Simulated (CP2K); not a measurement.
# Si2H4Cl2O2 (SMILES O[SiH2]O[SiH](Cl)Cl) at MNDOD

Aim: the energy difference between two shapes of Si2H4Cl2O2 at MNDOD, from 2 runs. 

Program for the calculation: CP2K 2026.2.

## Step 1: The structure to begin with

The species is Si2H4Cl2O2 (10 atoms), meant as a singlet with charge 0. SMILES: `O[SiH2]O[SiH](Cl)Cl`. Geometry: a rough force-field guess. This is one conformer, not always the lowest.

Bond lengths: O1–Si2 1.688 Å, Si2–O3 1.619 Å, O3–Si4 1.706 Å, Si4–Cl5 1.973 Å, Si4–Cl6 2.008 Å, O1–H7 0.926 Å, Si2–H8 1.477 Å, Si2–H9 1.492 Å, Si4–H10 1.519 Å. Some angles: O1–Si2–O3 108.2°, Si2–O3–Si4 140.7°, O3–Si4–Cl5 108.9°, O3–Si4–Cl6 107.6°, Cl5–Si4–Cl6 109.4°, O1–Si2–H8 109.5°, O1–Si2–H9 110.9°, O3–Si2–H8 107.7°, O3–Si2–H9 107.8°, Si2–O1–H7 115.8°.

## Step 2: Energy and gradient at MNDOD

The input, molecule.xyz:

```xyz
10

O     -1.292700    -2.116200     0.944700
Si    -1.134400    -0.765000    -0.053800
O      0.278300    -0.049100     0.282300
Si     1.189600     1.331700    -0.133300
Cl     2.675800     1.525000     1.150500
Cl     1.934300     1.035700    -1.974100
H     -0.508400    -2.568400     1.138100
H     -1.094100    -1.196700    -1.465400
H     -2.221100     0.223000     0.211100
H      0.255900     2.528800    -0.097200
```

The input, qs.inp:

```
&GLOBAL
  PROJECT qs
  RUN_TYPE ENERGY_FORCE
  PRINT_LEVEL MEDIUM
&END GLOBAL

&FORCE_EVAL
  METHOD QS
  &DFT
    ! Quickstep
    &QS
      METHOD MNDOD
      EPS_DEFAULT 1.0E-10
      &SE
        &COULOMB
          CUTOFF [angstrom] 50
          RC_RANGE [angstrom] 0
        &END COULOMB
        &EXCHANGE
          CUTOFF [angstrom] 50
          RC_RANGE [angstrom] 0
        &END EXCHANGE
      &END SE
    &END QS
    ! isolated system
    &POISSON
      PERIODIC NONE
      POISSON_SOLVER ANALYTIC
    &END POISSON
    &SCF
      SCF_GUESS ATOMIC
      EPS_SCF 1.0E-07
      MAX_SCF 30
      &OT
        MINIMIZER DIIS
        PRECONDITIONER FULL_ALL
      &END OT
      &OUTER_SCF
        EPS_SCF 1.0E-07
        MAX_SCF 8
      &END OUTER_SCF
    &END SCF
    ! extra output
    &PRINT
      &MOMENTS
        PERIODIC F
        REFERENCE COM
        MAX_MOMENT 1
      &END MOMENTS
      &MO_CUBES
        NLUMO 3
        NHOMO -1
        WRITE_CUBE F
      &END MO_CUBES
      &HIRSHFELD OFF
      &END HIRSHFELD
    &END PRINT
  &END DFT
  ! atoms, cell and kinds
  &SUBSYS
    &CELL
      ABC 16.9 17.1 15.1
      PERIODIC NONE
    &END CELL
    &TOPOLOGY
      COORD_FILE_NAME molecule.xyz
      COORD_FILE_FORMAT XYZ
      &CENTER_COORDINATES
      &END CENTER_COORDINATES
    &END TOPOLOGY
  &END SUBSYS
  &PRINT
    &FORCES ON
    &END FORCES
  &END PRINT
&END FORCE_EVAL
```

On the command line:

```bash
$ OMP_NUM_THREADS=1 cp2k.psmp -i qs.inp -o qs.out
```

The program printed (excerpt; [...] marks lines left out):

```text
CP2K| version string:                                       CP2K version 2026.2
[...]
 GLOBAL| Method name                                                        CP2K
[...]
 GLOBAL| Run type                                                   ENERGY_FORCE
[...]
                             - Atoms:                                         10
[...]
                             - Spherical basis functions:                     48
[...]
 Number of electrons:                                                         38
[...]
     1 OT DIIS     0.15E+00    0.0     0.22941332       -45.5837855701 -4.56E+01
[...]
     7 OT DIIS     0.15E+00    0.0     0.00000003       -51.7922171021 -3.03E-12
  *** SCF run converged in     7 steps ***
  Core-core repulsion energy [eV]:                           2892.38557741934392
  Core Hamiltonian energy [eV]:                             -2336.55013106333718
  Two-electron integral energy [eV]:                        -3930.34669340716255
  Electronic energy [eV]:                                   -4301.72347776691913
  Total energy [eV]:                                        -1409.33790034757476
  Atomic reference energy [eV]:                              1399.70038163663548
  Heat of formation [kcal/mol]:                              -222.24647882298143
[...]
 SE_DIPOLE| Moment [Debye]         -1.82491690       0.22398850      -0.47265845
 SE_DIPOLE| Derivative [a.u.]       0.00000000       0.00000000       0.00000000
 *** WARNING in qs_scf_post_se.F:140 :: Printing of MO cube files not ***
 *** implemented for Semi-Empirical method.                           ***
 ENERGY| Total FORCE_EVAL ( QS ) energy [hartree]            -51.792217102108708
 FORCES| Atomic forces [hartree/bohr]
 FORCES|   Atom     x               y               z               |f|
 FORCES|      1 -1.74882968E-02  3.19096680E-03  1.98844145E-03   1.78878923E-02
 FORCES|      2 -9.33370563E-02 -1.51479979E-02 -3.78267890E-02   1.01843674E-01
 FORCES|      3  6.59587632E-02  3.33803058E-02  1.58352646E-02   7.56013153E-02
 FORCES|      4 -4.47743400E-02  3.56921559E-02 -2.35379097E-03   5.73080435E-02
 FORCES|      5  3.17756051E-02  6.01029515E-03  2.96780011E-02   4.38930117E-02
 FORCES|      6  1.11511016E-02 -6.64196129E-04 -2.83587886E-02   3.04796508E-02
 FORCES|      7  1.76282215E-02 -2.57364484E-02  1.41278385E-02   3.42449235E-02
 FORCES|      8 -6.52944960E-03  7.71949570E-03  1.67227110E-02   1.95415811E-02
 FORCES|      9  1.39587476E-02 -2.14368250E-02 -7.90908742E-03   2.67756935E-02
 FORCES|     10  2.16567036E-02 -2.30077520E-02 -1.90380075E-03   3.16542876E-02
 FORCES| Sum     6.38378239E-16  4.99600361E-16  1.52135249E-15
 FORCES| Total atomic force                                       1.72384474E-15
[...]
```

Run time: 0.91 s. Hardware: 1 thread of Arm Neoverse N1, shared host; peak memory 0.14 GiB.

## Step 3: The distorted shape, same level

The input, molecule.xyz:

```xyz
10

O     -1.338391    -2.120629     0.920657
Si    -1.151504    -0.796946    -0.054883
O      0.303332    -0.056218     0.294595
Si     1.197330     1.336999    -0.133007
Cl     2.678611     1.550976     1.149095
Cl     1.962786     1.039155    -1.998260
H     -0.501902    -2.588429     1.164204
H     -1.093197    -1.194762    -1.461864
H     -2.219593     0.228649     0.212080
H      0.255267     2.533192    -0.080522
```

The input, mol.inp:

```
&GLOBAL
  PROJECT mol
  RUN_TYPE ENERGY_FORCE
  PRINT_LEVEL MEDIUM
&END GLOBAL

&FORCE_EVAL
  METHOD Quickstep
  &DFT
    CHARGE 0
    MULTIPLICITY 1
    # Quickstep
    &QS
      METHOD MNDOD
      EPS_DEFAULT 1.0E-10
      &SE
        &COULOMB
          CUTOFF [angstrom] 50
          RC_RANGE [angstrom] 0
        &END COULOMB
        &EXCHANGE
          CUTOFF [angstrom] 50
          RC_RANGE [angstrom] 0
        &END EXCHANGE
      &END SE
    &END QS
    # cluster boundary conditions
    &POISSON
      PERIODIC NONE
      POISSON_SOLVER ANALYTIC
    &END POISSON
    &SCF
      SCF_GUESS ATOMIC
      EPS_SCF 1.0E-07
      MAX_SCF 30
      &OT ON
        MINIMIZER DIIS
        PRECONDITIONER FULL_ALL
      &END OT
      &OUTER_SCF
        EPS_SCF 1.0E-07
        MAX_SCF 8
      &END OUTER_SCF
    &END SCF
    &PRINT
      &MOMENTS
        PERIODIC F
        REFERENCE COM
        MAX_MOMENT 1
      &END MOMENTS
      &MO_CUBES
        NLUMO 3
        NHOMO -1
        WRITE_CUBE F
      &END MO_CUBES
      &HIRSHFELD OFF
      &END HIRSHFELD
    &END PRINT
  &END DFT
  &SUBSYS
    # vacuum box
    &CELL
      ABC [angstrom] 16.9 17.1 15.2
      PERIODIC NONE
    &END CELL
    &TOPOLOGY
      COORD_FILE_NAME molecule.xyz
      COORD_FILE_FORMAT XYZ
      &CENTER_COORDINATES
      &END CENTER_COORDINATES
    &END TOPOLOGY
  &END SUBSYS
  # extra output
  &PRINT
    &FORCES ON
    &END FORCES
  &END PRINT
&END FORCE_EVAL
```

On the command line:

```bash
$ OMP_NUM_THREADS=1 cp2k.psmp -i mol.inp -o mol.out
```

The program printed (excerpt; [...] marks lines left out):

```text
CP2K| version string:                                       CP2K version 2026.2
[...]
 GLOBAL| Method name                                                        CP2K
[...]
 GLOBAL| Run type                                                   ENERGY_FORCE
[...]
                             - Atoms:                                         10
[...]
                             - Spherical basis functions:                     48
[...]
 Number of electrons:                                                         38
[...]
     1 OT DIIS     0.15E+00    0.0     0.22708251       -45.6635177149 -4.57E+01
[...]
     7 OT DIIS     0.15E+00    0.0     0.00000005       -51.7966382651 -7.08E-12
  *** SCF run converged in     7 steps ***
  Core-core repulsion energy [eV]:                           2872.40924418870600
  Core Hamiltonian energy [eV]:                             -2335.87284958054533
  Two-electron integral energy [eV]:                        -3891.98920183529845
  Electronic energy [eV]:                                   -4281.86745049819456
  Total energy [eV]:                                        -1409.45820630948879
  Atomic reference energy [eV]:                              1399.70038163663548
  Heat of formation [kcal/mol]:                              -225.02080043196997
[...]
 SE_DIPOLE| Moment [Debye]         -1.44957500       0.76323856      -0.76589134
 SE_DIPOLE| Derivative [a.u.]       0.00000000       0.00000000       0.00000000
 *** WARNING in qs_scf_post_se.F:140 :: Printing of MO cube files not ***
 *** implemented for Semi-Empirical method.                           ***
 ENERGY| Total FORCE_EVAL ( QS ) energy [hartree]            -51.796638265051129
[...]
```

Wall time 0.93 s (1 thread of Arm Neoverse N1, shared host); peak memory 0.14 GiB.

## Step 4: Outcome

Level: MNDOD.

| quantity | value |
| --- | --- |
| first shape: total energy | -51.79222 Eh |
| first shape: dipole moment | 1.90 D |
| first shape: heat of formation at this unrelaxed shape | -222.2 kcal/mol |
| first shape: largest force on an atom | 5.237 eV/Å |
| distorted shape: total energy | -51.79664 Eh |
| distorted shape: dipole moment | 1.81 D |
| distorted shape: heat of formation at this unrelaxed shape | -225.0 kcal/mol |
| distorted shape: largest force on an atom | 3.807 eV/Å |
| energy change with the atoms displaced | -0.120 eV |

What this shows: With the atoms displaced the energy falls by 0.12 eV (11.6 kJ/mol). The first shape isn't relaxed at this level, so the change isn't measured from a minimum. The largest force (first shape) is 5.24 eV/Å: the shape isn't a stationary point for this species at this level.
